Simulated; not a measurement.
# CH6BFSi2: single point in a Gaussian basis from a Python script

The task is a single point in a Gaussian basis, for CH6BFSi2. SMILES: FB[SiH]1C[SiH2]1.

Program: an electronic-structure code through its Python package. Level of theory: PBE0/cc-pVDZ. These are calculated values, not measurements.

## Step 1: Starting point

Bond lengths: F1–B2 1.402 Å, B2–Si3 1.917 Å, Si3–C4 1.800 Å, Si3–Si5 2.284 Å, C4–Si5 1.840 Å, B2–H6 1.200 Å, Si3–H7 1.531 Å, C4–H8 1.143 Å, C4–H9 1.082 Å, Si5–H10 1.451 Å, Si5–H11 1.444 Å. Angles (14 of 21 angles, heavy atoms first): F1–B2–Si3 117.3°, B2–Si3–C4 119.5°, B2–Si3–Si5 110.3°, C4–Si3–Si5 51.9°, Si3–C4–Si5 77.7°, Si3–Si5–C4 50.4°, F1–B2–H6 122.0°, Si3–B2–H6 120.7°, B2–Si3–H7 122.6°, C4–Si3–H7 117.6°, Si5–Si3–H7 107.8°, Si3–C4–H8 110.7°, Si3–C4–H9 118.0°, Si5–C4–H8 111.1°.

No structure file is read: the coordinates are typed or built in the script.

## Step 2: Script

File ch6bfsi2.py:

```python
"""Single point of CH6BFSi2 in a Gaussian basis."""

from pathlib import Path
import argparse

import dft as az
import numpy as np

parser = argparse.ArgumentParser(description="Single point of CH6BFSi2 in a Gaussian basis.")
parser.add_argument("--basis", required=True, help="basis")
parser.add_argument("--functional", required=True, help="exchange-correlation functional")
args = parser.parse_args()

geometry_ang = [
    ("F", (-2.04, 1.509, 0.5493)),
    ("B", (-0.683, 1.8479, 0.6459)),
    ("Si", (0.5894, 0.4149, 0.5815)),
    ("C", (0.0082, -1.281, 0.415)),
    ("Si", (0.3204, -0.8008, -1.3336)),
    ("H", (-0.318, 2.9854, 0.7556)),
    ("H", (2.0901, 0.6339, 0.7912)),
    ("H", (-1.1126, -1.3465, 0.6307)),
    ("H", (0.6031, -2.0678, 0.8598)),
    ("H", (-0.8926, -0.4734, -2.0597)),
    ("H", (1.5003, -1.4787, -1.8154)),
]
system = az.Crystal.molecule()
for symbol, xyz in geometry_ang:
    system = system.atom(symbol, xyz)

setup = (
    system.calculation()
    .basis(gaussian=args.basis)
    .functional(args.functional)
    .forces()
    .orbitals()
)
outcome = setup.run(runs_dir="out")
summary = outcome.report

for key in ("converged", "free_energy_ev", "reference_energy_ev", "n_frozen", "n_occupied", "n_virtual"):
    print(f"{key:22s} {summary[key]}")

symbols = [site.symbol for site in system.cartesian_sites]
forces = np.array(summary["forces_ev_ang"])
print("largest force", round(float(np.linalg.norm(forces, axis=1).max()), 4), "eV/A, rms", round(float(np.sqrt((forces ** 2).mean())), 4))

charges = summary["charge_distribution"]
dipole = np.array(charges["dipole_moment_e_ang"]) * 4.803205
print("dipole (D): {:.3f} {:.3f} {:.3f}, length {:.3f}".format(*dipole, np.linalg.norm(dipole)))
print("atom  Mulliken   Lowdin")
for symbol, m, l in zip(symbols, charges["mulliken_charges_e"], charges["lowdin_charges_e"]):
    print(f"{symbol:4s} {m:9.3f} {l:8.3f}")

lines = Path(summary["orbitals_path"]).read_text().splitlines()
field_of = lambda key: [line.split("=")[1].strip() for line in lines if line.startswith(key)]
orbitals = [(27.211386 * float(e), s, float(n)) for e, s, n in zip(field_of("Ene="), field_of("Spin="), field_of("Occup="))]
homo = max(e for e, _, n in orbitals if n > 0.5)
lumo = min(e for e, _, n in orbitals if n < 0.5)
print(f"HOMO {homo:.3f} eV, LUMO {lumo:.3f} eV, gap {lumo - homo:.3f} eV")
```

## Step 3: What the engine is handed

The engine receives this input:

```yaml
crystal:
  periodic: [false, false, false]
  atoms:
    - { symbol: F, position_ang: [-2.04, 1.509, 0.5493] }
    - { symbol: B, position_ang: [-0.683, 1.8479, 0.6459] }
    - { symbol: Si, position_ang: [0.5894, 0.4149, 0.5815] }
    - { symbol: C, position_ang: [0.0082, -1.281, 0.415] }
    - { symbol: Si, position_ang: [0.3204, -0.8008, -1.3336] }
    - { symbol: H, position_ang: [-0.318, 2.9854, 0.7556] }
    - { symbol: H, position_ang: [2.0901, 0.6339, 0.7912] }
    - { symbol: H, position_ang: [-1.1126, -1.3465, 0.6307] }
    - { symbol: H, position_ang: [0.6031, -2.0678, 0.8598] }
    - { symbol: H, position_ang: [-0.8926, -0.4734, -2.0597] }
    - { symbol: H, position_ang: [1.5003, -1.4787, -1.8154] }
basis:
  gaussian:
    orbitals: cc-pVDZ
hamiltonian:
  xc: pbe0
output:
  orbitals: {}
  forces: true
```

## Step 4: Running it

Launch:

```sh
> python ch6bfsi2.py --basis cc-pVDZ --functional pbe0
```

Output:

```text
converged              True
free_energy_ev         -20271.068578552487
reference_energy_ev    -20271.068578552487
n_frozen               0
n_occupied             [27, 27]
n_virtual              [81, 81]
largest force 3.2214 eV/A, rms 0.957
dipole (D): 0.796 -1.170 -0.166, length 1.425
atom  Mulliken   Lowdin
F       -0.168    0.287
B        0.213   -0.417
Si      -0.035    0.058
C       -0.233   -0.119
Si       0.110    0.167
H       -0.052   -0.019
H       -0.005   -0.013
H        0.101    0.072
H        0.074    0.035
H        0.001   -0.024
H       -0.006   -0.027
HOMO -6.345 eV, LUMO -1.746 eV, gap 4.599 eV
```

Wall time 5.3 s (1 thread of Arm Neoverse V2, shared host); peak memory 0.29 GiB.

Lines on the test bed's own set-up are left out of the output.

A comment line of the script is reworded here; the code is as run.

## Step 5: What the engine kept of the run

From the engine's report, whether the script printed it or not:

```tsv
item	value
SCF cycles in all	18
orbitals	108
total energy (eV)	-20271.06858
```

## Step 6: The molecule's orbitals and density

The fields below are evaluated on a grid from the run's orbitals.

Frontier orbitals at PBE0/cc-pVDZ, with the share of their density that lies nearest to each atom:

```tsv
orbital	energy (eV)	lies on
HOMO-1	-8.00	C4 24 %; Si3 19 %; B2 17 %
HOMO	-6.35	Si3, Si5 about 30 % each; B2 9 %; C4 7 %
LUMO	-1.75	B2 42 %; Si5 16 %; Si3 10 %
```

ELF in a plane through or near 3 of the atoms.

Ten even steps from '0' (0.00) to '9' (1.00):
```
0000000000000000000000000000
0000000000000000000000000000
0000000000001242000000000000
0000000000028999620000000000
0000000000159999850000000000
0000000000039999840000000000
0000000000016999631001200000
0000000000012122254269973000
0000000000124185287599996000
0000001124666402891189996000
0000001246556435761446542000
0000001256543100126741000000
0000000245542000147873000000
0000000012333100247874100000
0000000001233100024542000000
0000000000111000000000000000
0000000000000000000000000000
0000000000000000000000000000
0000000000000000000000000000
0000000000000000000000000000
```
The map spans 11.2 Å across and 9.8 Å up, centred on the molecule. Atoms in the plane (x, y in Å): B2 (2.1, 0.0), Si3 (0.4, 0.8), H7 (0.2, 2.3).

On the surface of density 0.002 e/bohr³ the electrostatic potential runs from -0.84 V near F1 to 1.08 V near H10.

## Step 7: Summary of results

| quantity | value |
| --- | --- |
| total energy | -20271.0686 eV |
| largest force | 3.221 eV/Å |
| dipole moment | 1.42 D |
| HOMO-LUMO gap of the mean field (PBE0/cc-pVDZ) | 4.60 eV |

In words: Forces reach 3.22 eV/Å, so the atoms aren't at rest. Notes:
- The geometry is a force-field or estimated start, not a minimum of this method, and the basis set is short of its limit.
- The Löwdin charges here are taken after orthogonalising the functions within each atom; they differ from plain Löwdin charges, and their signs can be unphysical.
- Levels such as HOMO and LUMO are orbital energies: with these approximate functionals they aren't the ionisation energy and electron affinity, and their gap isn't the fundamental gap.
